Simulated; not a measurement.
# CaLa: a trial structure relaxed, part 3 of 3

The task: take a trial cell of CaLa to zero force and stress.

DFT PBE, scalar-relativistic, plane waves, PAW.

### 4 Relaxation on the finer mesh

The end of the coarse run is made exact in the group found at a tolerance of 0.06 Å and reduced to its primitive cell.

input.yaml reads:

```yaml
crystal:
  lattice:
    - [0.0, 3.4815011648, 3.4815011648]
    - [3.4815011648, 0.0, 3.4815011648]
    - [3.4815011648, 3.4815011648, 0.0]
  atoms:
    - { symbol: Ca, position: [0.5, 0.5, 0.5] }
    - { symbol: La, position: [0.0, 0.0, 0.0] }
basis:
  ecutwfc: 420
kpoints:
  mp_grid: { grid: [14, 14, 14] }
hamiltonian:
  xc: pbe
scf:
  occupations: { method: gaussian, width: 0.1 }
output:
  forces: true
  stress: true
  eigenvalues: true
relax:
  adjacent_minimum: "off"
  f_tol: 0.01
  max_steps: 80
  cell: { stress_tol: 0.05 }
```

On the command line:

```bash
$ dft run input.yaml --threads 1 --pin off --max-ram 2048MiB --backend cpu --events-out ev --progress --plain --runs-dir out
```

What it wrote (excerpt; [...] marks lines left out):

```text
Warning: RAYON_NUM_THREADS=1 ignored (pool sized by the plan → 1); use --threads N
[...]
Pseudopotentials: kind: paw
Pseudopotential: Ca, paw, valence charge 10, recommended cutoff 420 eV (normal), Ca.paw
Pseudopotential: La, paw, valence charge 11, recommended cutoff 420 eV (normal), La.paw
Functional definition: PBE
[...]
Crystal: 2 atoms, lattice volume = 84.398 Å³
[...]
--- Relaxed structure (1 steps of the walk, 1 accepted, 1 SCFs on fresh bases) ---
  F+E_penalty+E_count = -8065.72063157 eV   max|allowed force component| = 2.526e-29 eV/Å   (the final SCF, on the basis selected at the relaxed cell)
  cell:  # Å, volume = 84.3975 Å³
    - [0.0, 3.4815011648, 3.4815011648]
    - [3.4815011648, 0.0, 3.4815011648]
    - [3.4815011648, 3.4815011648, 0.0]
  atoms:
    - { symbol: Ca, position: [0.5, 0.5, 0.5] }
    - { symbol: La, position: [0.0, 0.0, 0.0] }
```

Run time: 13 s. Hardware: 1 thread of Intel Xeon Platinum 8488C (Sapphire Rapids), shared host; peak memory 0.51 GiB.

Relaxation path:

| step | energy from step 1 (eV/cell) | largest force component (eV/Å) | pressure (GPa) | volume (Å³) |
| --- | --- | --- | --- | --- |
| 1 | 0.0000 | 0.0000 | -0.03 | 84.40 |
| 2 | 0.0000 | 0.0000 | -0.03 | 84.40 |

Step 1 is the start. Step 2 repeats the geometry before it on a plane-wave basis chosen anew for that cell, so its energy need not be comparable with the rows above.

Lengths and angles in the start's conventional setting:

|  | before | after | change |
| --- | --- | --- | --- |
| a (Å) | 6.963 | 6.963 | 0.0 % |
| b (Å) | 6.963 | 6.963 | 0.0 % |
| c (Å) | 6.963 | 6.963 | 0.0 % |
| volume (Å³/atom) | 42.20 | 42.20 | 0.0 % |
| shortest distance (Å) | 3.482 | 3.482 | 0.0 % |
| space group (0.01 Å) | Fm-3m | Fm-3m | same |

The run keeps the 48 symmetry operations of the start, so it could not have lowered the symmetry.

### 5 Variant: mp_grid.grid [9, 9, 9], dispersion d4

Changes to input.yaml since step 4:

```diff
@@ -11,5 +11,6 @@
 kpoints:
-  mp_grid: { grid: [14, 14, 14] }
+  mp_grid: { grid: [9, 9, 9] }
 hamiltonian:
   xc: pbe
+  dispersion: d4
 scf:
@@ -18,4 +19,4 @@
   forces: true
+  eigenvalues: true
   stress: true
-  eigenvalues: true
 relax:
```

On the command line:

```bash
$ dft run input.yaml --threads 1 --pin off --max-ram 2048MiB --backend cpu --events-out ev --progress --plain --runs-dir out
```

What it wrote (excerpt; [...] marks lines left out):

```text
Warning: RAYON_NUM_THREADS=1 ignored (pool sized by the plan → 1); use --threads N
[...]
Pseudopotentials: kind: paw
Pseudopotential: Ca, paw, valence charge 10, recommended cutoff 420 eV (normal), Ca.paw
Pseudopotential: La, paw, valence charge 11, recommended cutoff 420 eV (normal), La.paw
Functional definition: PBE
[...]
Crystal: 2 atoms, lattice volume = 84.398 Å³
[...]
  cell:  # Å, volume = 80.2187 Å³
    - [-1.6623651257321863e-33, 3.4230648843553904, 3.4230648843553904]
    - [3.4230648843553904, -2.0126719529937577e-33, 3.4230648843553904]
    - [3.4230648843553904, 3.4230648843553904, 3.757836874260496e-34]
  atoms:
    - { symbol: Ca, position: [0.49999999999999994, 0.49999999999999994, 0.49999999999999994] }
    - { symbol: La, position: [-2.3049563154939287e-36, 4.1777333228615275e-36, 3.313374704596376e-36] }
```

Run time: 9.6 s. Hardware: 1 thread of Intel Xeon Platinum 8488C (Sapphire Rapids), shared host; peak memory 0.43 GiB.

| run | ending | energy change | pressure (GPa) | gap (eV) | force (eV/Å) | cycles | time |
| --- | --- | --- | --- | --- | --- | --- | --- |
| step 4 | converged | 0 | 0.0 | 0.00 | 0.00 | - | 13 s |
| variant | converged | -220.8 meV/atom (offset of the dispersion model) | 0.0 | 0.00 | 0.00 | - | 9.6 s |

Changing the k-point mesh and dispersion term moves the energy by -220.8 meV/atom, and the final volume goes from 84.40 to 80.22 Å³.

### 6 What came out

What follows sums up all 3 parts. Changes of volume or cell count from the first structure of part 1.

```
                              quantity                                                                      value
symmetry at the end (tolerance 0.05 Å)                                                space group Fm-3m (No. 225)
                     conventional cell  a = 6.963 Å, b = 6.963 Å, c = 6.963 Å, α = 90.00°, β = 90.00°, γ = 90.00°
                                volume                                                              42.20 Å³/atom
              energy over the elements                                                              +0.62 eV/atom
                       gap on the mesh                                                               none (metal)
```

What this shows: The space group Fm-3m (No. 225) is kept, and the volume per atom grows by 51.9 % from the first guess. With a positive formation energy it can't be a ground state. No finished test with a distortion of lower symmetry is shown, so the end may be a saddle point. Spin-orbit coupling is left out for La.
